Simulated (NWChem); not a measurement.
```tsv
	SMILES	formula	geometry optimised at
A	CCCCCl	C4H9Cl	PBE0/def2-SVP
B	C(=C)OB(N)F	C2H5BFNO	PBE0/def2-SVP
C	C1O[SiH](N)O1	CH5NO2Si	PBE-D3(BJ)/def2-SVP
D	CCCN	C3H9N	PBE0/def2-SVP
```

Problem. Rank by dipole moment, lowest first, as NWChem gives it at B3LYP/def2-SVP. Flexible species stand in one conformer each, which need not be the lowest.

Solution. D (1.22 D), A (1.79 D), C (2.10 D), B (3.16 D)
